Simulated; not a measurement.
# GaTe3W: from a guess to a relaxed structure, part 2 of 2

Where does this trial cell of GaTe3W go when cell and atoms are let free?

DFT PBE, scalar-relativistic, plane waves, PAW.

**4. Final relaxation**

The end of the coarse run is made exact in the group found at a tolerance of 0.06 Å and reduced to its primitive cell.

File input.yaml:

```yaml
crystal:
  lattice:
    - [5.3553730514, 0.0, 0.0]
    - [0.0, 5.3553730514, 0.0]
    - [0.0, 0.0, 5.3553730514]
  atoms:
    - { symbol: Ga, position: [0.0, 0.0, 0.0] }
    - { symbol: Te, position: [0.5, 0.0, 0.5] }
    - { symbol: Te, position: [0.0, 0.5, 0.5] }
    - { symbol: Te, position: [0.5, 0.5, 0.0] }
    - { symbol: W, position: [0.5, 0.5, 0.5] }
basis:
  ecutwfc: 420
kpoints:
  mp_grid: { grid: [8, 8, 8] }
hamiltonian:
  xc: pbe
scf:
  occupations: { method: gaussian, width: 0.1 }
output:
  forces: true
  stress: true
  eigenvalues: true
  write_density: true
  write_potential: true
  elf: true
  volumetric_format: npy
relax:
  adjacent_minimum: "off"
  f_tol: 0.01
  max_steps: 80
  cell: { stress_tol: 0.05 }
```

Run with:

```console
> dft run input.yaml --threads 1 --pin off --max-ram 2560MiB --backend cpu --events-out ev --progress --plain --runs-dir out
```

Output:

```text
Warning: RAYON_NUM_THREADS=1 ignored (pool sized by the plan → 1); use --threads N
Engine: dft, aarch64-unknown-linux-gnu
Pseudopotentials: kind: paw
Pseudopotential: Ga, paw, valence charge 13, recommended cutoff 420 eV (normal), Ga.paw
Pseudopotential: Te, paw, valence charge 16, recommended cutoff 420 eV (normal), Te.paw
Pseudopotential: W, paw, valence charge 14, recommended cutoff 420 eV (normal), W.paw
Functional definition: PBE
  parameter kappa = 0.804
  parameter beta = 0.06672455060314922
  exchange = pbe_x(kappa = kappa, mu = beta*pi^2/3)
  correlation = pbe_c(beta = beta)
Crystal: 5 atoms, lattice volume = 153.592 Å³
Basis set: ecut = 420 eV, 2969 PW (Γ), exchange–correlation on 72×72×72 points (8 copies of the dense FFT grid, shifted against one another)
Bands: 45, of which v1, the nominal top of the filled ones, is band 38 counted from 1 (37 counted from 0)
Symmetry: 48 space group operations
Space group: Pm-3m (ITA 221), of the structure as read, at distance tolerance 5.4e-5 Å
k-points: 35 of 512
Non-local potential: Ga, projectors of the file, l = 0: 2, l = 1: 2, l = 2: 3, l = 3: 1
Non-local potential: Te, projectors of the file, l = 0: 2, l = 1: 2, l = 2: 2, l = 3: 2
Non-local potential: W, projectors of the file, l = 0: 3, l = 1: 2, l = 2: 2, l = 3: 1
PAW form: soft (Blöchl's): semilocal exchange-correlation on the pseudo side does not see the compensation charge
PAW one-centre angular grid: Ga, 590 points (default); XC on 64 Gauss nodes
PAW one-centre angular grid: Te, 590 points (default); XC on 64 Gauss nodes
PAW one-centre angular grid: W, 590 points (default); XC on 64 Gauss nodes
Initial density: superposition of atomic densities (neutral atoms: chi_scale 0, normalization atom), corrected by the library's trained network
Initial wavefunctions: pseudopotential atomic-orbital guess
Functional: x = pbe(κ = 0.804, μ = 0.2195149727645171), c = pbe(β = 0.06672455060314922)
SCF iter   1: F=—  HF=-35105.137251 eV  |F-HF|=—  |Δ(HF+E_count)|=         —  Δρ=5.18e-3  dr2=1.07e-1  ethr=1.77e-3  ⟨swp⟩=7.3  Hψ=6632  notcnv=0  defer=2
preconditioner: auto → LDOS  [metal: Δε(μ)=0.040 eV  Ē_g=9.539 eV  σ=0.100 eV  W_gap=0.22  n_scr=32 (ndim 8)  ℏωp=18.2 eV  f_vac=0.017  D(μ)=6.61/eV (n_scr^D=56)  β→1.0]
SCF iter   2: F=—  HF=-35105.129544 eV  |F-HF|=—  |Δ(HF+E_count)|=   7.71e-3  Δρ=1.02e-3  dr2=1.14e-3  ethr=1.43e-4  ⟨swp⟩=1.5  Hψ=1944  notcnv=0  defer=2
SCF iter   3: F=—  HF=-35105.129853 eV  |F-HF|=—  |Δ(HF+E_count)|=   3.09e-4  Δρ=5.80e-4  dr2=1.29e-3  ethr=1.52e-6  ⟨swp⟩=2.1  Hψ=2862  notcnv=0  defer=3
SCF iter   4: F=—  HF=-35105.129741 eV  |F-HF|=—  |Δ(HF+E_count)|=   1.12e-4  Δρ=1.39e-4  dr2=4.69e-5  ethr=1.52e-6  ⟨swp⟩=2.0  Hψ=2111  notcnv=0  defer=2
SCF iter   5: F=—  HF=-35105.129601 eV  |F-HF|=—  |Δ(HF+E_count)|=   1.40e-4  Δρ=8.42e-5  dr2=9.85e-6  ethr=6.25e-8  ⟨swp⟩=2.0  Hψ=2183  notcnv=0  defer=3
SCF iter   6: F=—  HF=-35105.129594 eV  |F-HF|=—  |Δ(HF+E_count)|=   6.72e-6  Δρ=1.87e-5  dr2=1.19e-6  ethr=1.31e-8  ⟨swp⟩=2.0  Hψ=2114  notcnv=0  defer=3
SCF iter   7: F=—  HF=-35105.129594 eV  |F-HF|=—  |Δ(HF+E_count)|=   1.68e-7  Δρ=5.74e-6  dr2=1.01e-7  ethr=1.59e-9  ⟨swp⟩=2.1  Hψ=1977  notcnv=0  defer=4
SCF iter   8: F=-35105.129594 eV  HF=-35105.129594 eV  |F-HF|=8.73e-10  |Δ(HF+E_count)|=   9.07e-9  Δρ=1.15e-6  dr2=2.90e-9  ethr=1.33e-10  ⟨swp⟩=14.0  Hψ=10954  notcnv=0
SCF 1 converged in 8 iterations: F = -35105.129594 eV  dr2 = 2.90e-9
relax step   1: F+E_penalty+E_count = -35105.12959373 eV  Δ(F+E_penalty+E_count) = +0.000e0 eV  max|allowed force component| = 3.034e-29 eV/Å  Δτ_max = 0.0000 Å  P = +0.621 GPa  Ω = 153.592 Å³  (8 SCF iters, dr2 threshold 1.00e-7 eV, accepted)
Crystal: 5 atoms, lattice volume = 155.927 Å³
Initial density: handed on by an earlier stage of this run
Initial wavefunctions: those handed on with the density
iter 1 solved again at ethr=1.98e-5 eV; its pass at ethr=3.10e-3 eV (dr2=1.48e-2 eV) is discarded
SCF iter   1: F=—  HF=-35105.133510 eV  |F-HF|=—  |Δ(HF+E_count)|=         —  Δρ=1.73e-3  dr2=1.41e-2  ethr=1.98e-5  ⟨swp⟩=2.0  Hψ=6987  notcnv=0
preconditioner: auto → LDOS  [metal: Δε(μ)=0.056 eV  Ē_g=9.473 eV  σ=0.100 eV  W_gap=0.30  n_scr=32 (ndim 8)  ℏωp=18.1 eV  f_vac=0.015  D(μ)=6.85/eV (n_scr^D=56)  β→1.0]
SCF iter   2: F=—  HF=-35105.132080 eV  |F-HF|=—  |Δ(HF+E_count)|=   1.43e-3  Δρ=4.84e-4  dr2=6.86e-4  ethr=1.88e-5  ⟨swp⟩=1.0  Hψ=1575  notcnv=0
SCF iter   3: F=—  HF=-35105.132102 eV  |F-HF|=—  |Δ(HF+E_count)|=   2.19e-5  Δρ=2.55e-4  dr2=1.12e-4  ethr=9.14e-7  ⟨swp⟩=2.0  Hψ=2133  notcnv=0
SCF iter   4: F=—  HF=-35105.131945 eV  |F-HF|=—  |Δ(HF+E_count)|=   1.57e-4  Δρ=1.09e-4  dr2=2.54e-5  ethr=1.50e-7  ⟨swp⟩=2.0  Hψ=2143  notcnv=0
SCF iter   5: F=—  HF=-35105.131936 eV  |F-HF|=—  |Δ(HF+E_count)|=   9.18e-6  Δρ=2.28e-5  dr2=2.31e-6  ethr=3.39e-8  ⟨swp⟩=2.0  Hψ=2086  notcnv=0
SCF iter   6: F=-35105.131935 eV  HF=-35105.131935 eV  |F-HF|=3.87e-8  |Δ(HF+E_count)|=   4.90e-7  Δρ=5.76e-6  dr2=6.06e-8  ethr=6.67e-10  ⟨swp⟩=12.5  Hψ=12876  notcnv=0
SCF 2 converged in 6 iterations: F = -35105.131935 eV  dr2 = 6.06e-8
  Residual-converged pass: ⟨swp⟩=1.0  Hψ=1715  notcnv=0  max |occ|·‖R‖ = 7.1e-9 eV (tolerance 1.0e-8 eV)  dr2=6.06e-8  dr2_onsite=1.73e-8  max |Δocc| = 8.1e-11
relax step   2: F+E_penalty+E_count = -35105.13193523 eV  Δ(F+E_penalty+E_count) = -2.342e-3 eV  max|allowed force component| = 5.448e-29 eV/Å  Δτ_max = 0.0000 Å  P = -0.234 GPa  Ω = 155.927 Å³  energy of the carried Pulay correction = -3.931e-4 eV  (6 SCF iters, dr2 threshold 5.00e-7 eV, accepted)
Crystal: 5 atoms, lattice volume = 155.281 Å³
iter 1 solved again at ethr=1.38e-6 eV; its pass at ethr=3.10e-3 eV (dr2=1.04e-3 eV) is discarded
SCF iter   1: F=—  HF=-35105.132745 eV  |F-HF|=—  |Δ(HF+E_count)|=         —  Δρ=4.68e-4  dr2=1.02e-3  ethr=1.38e-6  ⟨swp⟩=2.7  Hψ=6728  notcnv=0
preconditioner: auto → LDOS  [metal: Δε(μ)=0.033 eV  Ē_g=9.497 eV  σ=0.100 eV  W_gap=0.19  n_scr=32 (ndim 8)  ℏωp=18.1 eV  f_vac=0.015  D(μ)=6.91/eV (n_scr^D=56)  β→1.0]
SCF iter   2: F=—  HF=-35105.132645 eV  |F-HF|=—  |Δ(HF+E_count)|=   1.00e-4  Δρ=1.31e-4  dr2=4.66e-5  ethr=1.36e-6  ⟨swp⟩=1.0  Hψ=1575  notcnv=0
SCF iter   3: F=—  HF=-35105.132532 eV  |F-HF|=—  |Δ(HF+E_count)|=   1.13e-4  Δρ=8.76e-5  dr2=1.32e-5  ethr=6.21e-8  ⟨swp⟩=2.0  Hψ=2175  notcnv=0
SCF iter   4: F=—  HF=-35105.132526 eV  |F-HF|=—  |Δ(HF+E_count)|=   6.29e-6  Δρ=2.86e-5  dr2=2.27e-6  ethr=1.76e-8  ⟨swp⟩=2.0  Hψ=2152  notcnv=0
SCF iter   5: F=-35105.132526 eV  HF=-35105.132526 eV  |F-HF|=1.03e-7  |Δ(HF+E_count)|=   4.16e-7  Δρ=5.58e-6  dr2=1.36e-7  ethr=1.83e-10  ⟨swp⟩=9.3  Hψ=11708  notcnv=0
SCF 3 converged in 5 iterations: F = -35105.132526 eV  dr2 = 1.36e-7
relax step   3: F+E_penalty+E_count = -35105.13252551 eV  Δ(F+E_penalty+E_count) = -5.903e-4 eV  max|allowed force component| = 2.839e-29 eV/Å  Δτ_max = 0.0000 Å  P = -0.004 GPa  Ω = 155.281 Å³  energy of the carried Pulay correction = -2.850e-4 eV  (5 SCF iters, dr2 threshold 1.37e-7 eV, accepted)
Initial wavefunctions: pseudopotential atomic-orbital guess (no wavefunctions were taken with the density)
iter 1 solved again at ethr=3.14e-7 eV; its pass at ethr=3.10e-3 eV (dr2=2.35e-4 eV) is discarded
SCF iter   1: F=—  HF=-35105.132739 eV  |F-HF|=—  |Δ(HF+E_count)|=         —  Δρ=8.38e-5  dr2=4.12e-7  ethr=3.14e-7  ⟨swp⟩=3.8  Hψ=10460  notcnv=0
preconditioner: auto → LDOS  [metal: Δε(μ)=0.028 eV  Ē_g=9.497 eV  σ=0.100 eV  W_gap=0.16  n_scr=32 (ndim 8)  ℏωp=18.1 eV  f_vac=0.015  D(μ)=6.90/eV (n_scr^D=56)  β→1.0]
SCF iter   2: F=—  HF=-35105.132811 eV  |F-HF|=—  |Δ(HF+E_count)|=   7.13e-5  Δρ=7.25e-6  dr2=4.92e-8  ethr=5.50e-10  ⟨swp⟩=2.7  Hψ=3008  notcnv=0
SCF iter   3: F=—  HF=-35105.132811 eV  |F-HF|=—  |Δ(HF+E_count)|=   1.22e-7  Δρ=6.11e-6  dr2=3.70e-8  ethr=6.56e-11  ⟨swp⟩=3.0  Hψ=3097  notcnv=0
SCF iter   4: F=—  HF=-35105.132811 eV  |F-HF|=—  |Δ(HF+E_count)|=   4.38e-8  Δρ=2.48e-6  dr2=6.70e-9  ethr=4.94e-11  ⟨swp⟩=2.0  Hψ=2087  notcnv=0
SCF iter   5: F=—  HF=-35105.132811 eV  |F-HF|=—  |Δ(HF+E_count)|=   1.84e-8  Δρ=6.57e-7  dr2=7.33e-10  ethr=8.94e-12  ⟨swp⟩=2.1  Hψ=2182  notcnv=0
SCF iter   6: F=-35105.132811 eV  HF=-35105.132811 eV  |F-HF|=2.91e-11  |Δ(HF+E_count)|=   1.47e-9  Δρ=9.44e-8  dr2=2.73e-11  ethr=1.00e-12  ⟨swp⟩=6.5  Hψ=8702  notcnv=0
SCF 4 converged in 6 iterations: F = -35105.132811 eV  dr2 = 2.73e-11
relax step   4: F+E_penalty+E_count = -35105.13281059 eV  Δ(F+E_penalty+E_count) = -2.851e-4 eV  max|allowed force component| = 2.248e-29 eV/Å  Δτ_max = 0.0000 Å  P = -0.005 GPa  Ω = 155.281 Å³  stress off target by 5.28e-3 GPa  SCF on the basis re-selected at this cell (its energy is not comparable with the rows above)  (6 SCF iters)
basis re-selected at this cell: Δ(F+E_penalty+E_count) = -2.851e-4 eV, ΔP = -0.001 GPa vs the last step (what re-selecting the basis moved, of the pressure what is left beyond the Pulay correction that the steps carried, after the strain that the cell walked since its last selection, with what the two solves' SCF thresholds leave and, on support functions, any second-order correction that the steps lacked; it is no measure of the basis error at this ecutwfc). This SCF's stress stands 5.28e-3 GPa from its target on what of the cell is left free (relax.cell.stress_tol is 5.00e-2 GPa) and its largest allowed force component is 2.25e-29 eV/Å (relax.f_tol is 1.00e-2 eV/Å): within both
SCF converged after 6 iterations
Free energy (F): -35105.132811 eV
Harris-Foulkes:  -35105.132811 eV  (|F-HF|=2.91e-11)
Internal energy: -35105.098323 eV  (E = F + TS)
E sigma→0 (E₀):  -35105.115567 eV
Entropy (-TS):   -0.034488 eV (-6.898 meV/atom)
Fermi energy:    8.900851 eV
--- Per-component energies (eV) ---
  E_band       = -1112.966431
  E_kinetic    = 1101.932448
  E_local      = -7400.995964  (includes V_loc(G=0)·N_el)
  E_nonlocal   = -507.726657
  E_hartree    = 3982.726860
  E_xc         = -705.370687
  E_vxc        = -603.931003  (∫ρ·V_xc dr)
  E_paw        = -24533.498089  (= ΣΔE_a)
  E_vpaw       = -1667.697948  (= ΣTr[D̂ρ^β])
  E_aug_tail   = -0.000831  (compensation charges beyond the density's cutoff)
  E_ewald      = -7042.165401
  E_smearing   = -0.034488  (= −TS)
  E_closure    = -0.000000  (closes the sum)
  Σ components = -35105.132811   (vs F -35105.132811, Δ=0.00e0)
--- Forces (eV/Å), atoms counted from 1 ---
  atom   1  Ga    -0.00000000    -0.00000000     0.00000000
  atom   2  Te    -0.00000000    -0.00000000    -0.00000000
  atom   3  Te     0.00000000     0.00000000     0.00000000
  atom   4  Te    -0.00000000     0.00000000     0.00000000
  atom   5  W      0.00000000     0.00000000    -0.00000000
  max |Σ_I F_I| component: 2.43e-29 eV/Å
--- Stress (GPa, compression-positive) ---
       -0.005284      -0.000000       0.000000
       -0.000000      -0.005284       0.000000
        0.000000       0.000000      -0.005284
  P = ⅓ Tr σ = -0.0053 GPa (-0.053 kbar)
--- Band table (eV; the first three rows and the last of 35) ---
  k-point 0: bands = ["-65.9322", "-30.1951", "-30.1951", "-30.1951", "-28.0803", "-28.0773", "-28.0773", "-28.0403", "-28.0403", "-28.0403", "-28.0322", "-28.0322", "-28.0307", "-28.0307", "-28.0307", "-28.0271", "-28.0271", "-28.0271", "-28.0265", "-6.5903", "-6.5903", "-6.5892", "-6.5892", "-6.5892", "-3.7673", "-2.0166", "-2.0166", "3.8062", "4.5952", "4.5952", "4.5952", "7.3615", "7.3615", "7.3615", "7.7013", "7.7013", "7.7013", "8.2375", "8.2375", "8.2375", "9.1713", "9.1713", "10.6301", "12.1465", "12.1465"]
  k-point 1: bands = ["-65.9322", "-30.2008", "-30.1953", "-30.1953", "-28.0795", "-28.0773", "-28.0711", "-28.0402", "-28.0396", "-28.0396", "-28.0322", "-28.0320", "-28.0307", "-28.0307", "-28.0307", "-28.0275", "-28.0275", "-28.0271", "-28.0266", "-6.5902", "-6.5901", "-6.5893", "-6.5893", "-6.5892", "-3.7101", "-2.0395", "-2.0131", "3.6092", "4.6405", "4.6405", "4.6927", "6.8773", "6.8773", "7.3653", "7.5995", "7.6115", "7.9944", "7.9944", "8.4703", "8.4703", "9.1822", "9.5296", "11.2131", "11.8341", "11.9678"]
  k-point 2: bands = ["-65.9321", "-30.2144", "-30.1957", "-30.1957", "-28.0793", "-28.0773", "-28.0544", "-28.0402", "-28.0379", "-28.0379", "-28.0322", "-28.0315", "-28.0308", "-28.0307", "-28.0307", "-28.0285", "-28.0285", "-28.0272", "-28.0271", "-6.5901", "-6.5898", "-6.5894", "-6.5894", "-6.5892", "-3.5563", "-2.1116", "-2.0044", "3.3491", "4.5300", "4.7755", "4.7755", "6.2951", "6.2951", "7.2346", "7.3747", "7.3802", "8.1291", "8.1291", "8.9884", "8.9884", "9.2011", "9.5433", "11.3023", "11.6379", "11.6379"]
  k-point 34: bands = ["-65.9321", "-30.2356", "-30.2356", "-30.2356", "-28.0401", "-28.0401", "-28.0401", "-28.0355", "-28.0355", "-28.0355", "-28.0328", "-28.0299", "-28.0299", "-28.0271", "-28.0271", "-28.0271", "-28.0222", "-28.0222", "-28.0222", "-6.5908", "-6.5908", "-6.5908", "-6.5885", "-6.5885", "-2.1248", "-2.1248", "-2.1248", "1.8671", "3.6309", "4.0755", "4.0755", "4.0755", "4.3747", "4.3747", "9.0734", "9.0734", "9.0734", "9.3425", "9.3425", "9.3425", "12.8398", "12.8398", "12.8398", "13.7773", "13.7773"]
--- Relaxed structure (3 steps of the walk, 3 accepted, 1 SCFs on fresh bases) ---
  F+E_penalty+E_count = -35105.13281059 eV   max|allowed force component| = 2.248e-29 eV/Å   (the final SCF, on the basis selected at the relaxed cell)
  cell:  # Å, volume = 155.2813 Å³
    - [5.3749327051564535, 1.3642003772742921e-34, 0.0]
    - [1.3642003772742921e-34, 5.3749327051564535, 0.0]
    - [0.0, 0.0, 5.3749327051564535]
  atoms:
    - { symbol: Ga, position: [1.976068465591816e-36, -3.1233120062243684e-36, -9.365253391788488e-38] }
    - { symbol: Te, position: [0.5, 6.227893505727957e-37, 0.5] }
    - { symbol: Te, position: [-3.9708674382860026e-36, 0.5, 0.5] }
    - { symbol: Te, position: [0.5, 0.5, 1.308310785145481e-47] }
    - { symbol: W, position: [0.5, 0.5, 0.5] }
```

Wall time 64 s (1 thread of Arm Neoverse V1, shared host); peak memory 0.52 GiB.

The steps of the relaxation:

| step | energy from step 1 (eV/cell) | largest force component (eV/Å) | pressure (GPa) | volume (Å³) |
| --- | --- | --- | --- | --- |
| 1 | 0.0000 | 0.0000 | 0.62 | 153.59 |
| 2 | -0.0023 | 0.0000 | -0.23 | 155.93 |
| 3 | -0.0029 | 0.0000 | 0.00 | 155.28 |
| 4 | -0.0032 | 0.0000 | -0.01 | 155.28 |

Step 1 is the start. Step 4 repeats the geometry before it on a plane-wave basis chosen anew for that cell, so its energy need not be comparable with the rows above.

|  | before | after | change |
| --- | --- | --- | --- |
| a (Å) | 5.355 | 5.375 | +0.4 % |
| b (Å) | 5.355 | 5.375 | +0.4 % |
| c (Å) | 5.355 | 5.375 | +0.4 % |
| volume (Å³/atom) | 30.72 | 31.06 | +1.1 % |
| shortest distance (Å) | 2.678 | 2.687 | +0.4 % |
| space group (0.01 Å) | Pm-3m | Pm-3m | same |

Forces and stress were held to the start's 48 operations: a distortion of lower symmetry was not tested.

Density in a lattice plane of the grid's cell (edges 5.37 and 5.37 Å, at 0.500 of the third edge), which holds Te and W.

Ten even steps from ' ' (0.02 e/Å³) to '@' (16.30 e/Å³):
```
                  ..--**##**--..                
                    ..::--::..                  
                                                
                                                
                                                
                                                
                        ..                      
--::..              ..::::::..              ..::
##**--..          ..::------::..          ..--**
@@%%==..          ..::--::--::..          ..==%%
##**--..          ..::------::..          ..--**
--::..              ..::::::..              ..::
                        ..                      
                                                
                                                
                                                
                                                
                    ..::--::..                  
                  ..--**##**--..                
                  ..==%%@@%%==..                
```
Columns run along the first of these edges and rows up along the second, over one cell in 24 and 20 even steps from the bottom left corner. Atoms in the plane (fractional): Te at (1.00, 0.50), Te at (0.50, 0.00), W at (0.50, 0.50).

ELF in the same plane.

Values, 12 rows by 12 columns:
```
0.04 0.05 0.19 0.59 0.53 0.28 0.10 0.28 0.53 0.59 0.19 0.05
0.30 0.19 0.13 0.35 0.59 0.54 0.51 0.54 0.59 0.35 0.13 0.19
0.66 0.59 0.35 0.24 0.38 0.46 0.46 0.46 0.38 0.24 0.35 0.59
0.52 0.53 0.59 0.38 0.21 0.25 0.32 0.25 0.21 0.38 0.59 0.53
0.12 0.28 0.54 0.46 0.25 0.69 0.63 0.69 0.25 0.46 0.54 0.28
0.17 0.10 0.51 0.46 0.32 0.63 0.09 0.63 0.32 0.46 0.51 0.10
0.12 0.28 0.54 0.46 0.25 0.69 0.63 0.69 0.25 0.46 0.54 0.28
0.52 0.53 0.59 0.38 0.21 0.25 0.32 0.25 0.21 0.38 0.59 0.53
0.66 0.59 0.35 0.24 0.38 0.46 0.46 0.46 0.38 0.24 0.35 0.59
0.30 0.19 0.13 0.35 0.59 0.54 0.51 0.54 0.59 0.35 0.13 0.19
0.04 0.05 0.19 0.59 0.53 0.28 0.10 0.28 0.53 0.59 0.19 0.05
0.00 0.04 0.30 0.66 0.52 0.12 0.17 0.12 0.52 0.66 0.30 0.04
```
Columns run along the first of these edges and rows up along the second, over one cell in 12 and 12 even steps from the bottom left corner. Atoms in the plane (fractional): Te at (1.00, 0.50), Te at (0.50, 0.00), W at (0.50, 0.50).

Both are smooth fields of the valence electrons: close to the nuclei they are not physical.

The highest ELF values outside the cores: 0.68 beside Te, off the lines to its neighbours, 1.3 Å from Te; 0.60 on the Te–W line, 1.2 Å from Te.

**5. Results**

What follows sums up all 2 parts. Changes of volume or cell count from the first structure of part 1.

```
                              quantity                                                                      value
symmetry at the end (tolerance 0.05 Å)                                                space group Pm-3m (No. 221)
                     conventional cell  a = 5.375 Å, b = 5.375 Å, c = 5.375 Å, α = 90.00°, β = 90.00°, γ = 90.00°
                                volume                                                              31.06 Å³/atom
              energy over the elements                                                              +0.52 eV/atom
                       gap on the mesh                                                               none (metal)
```

**Reading.** The space group Pm-3m (No. 221) is kept, and the volume per atom grows by 27.3 % from the first guess. With a positive formation energy it can't be a ground state. No finished test with a distortion of lower symmetry is shown, so the end may be a saddle point. The runs treat Te, W without spin-orbit coupling.
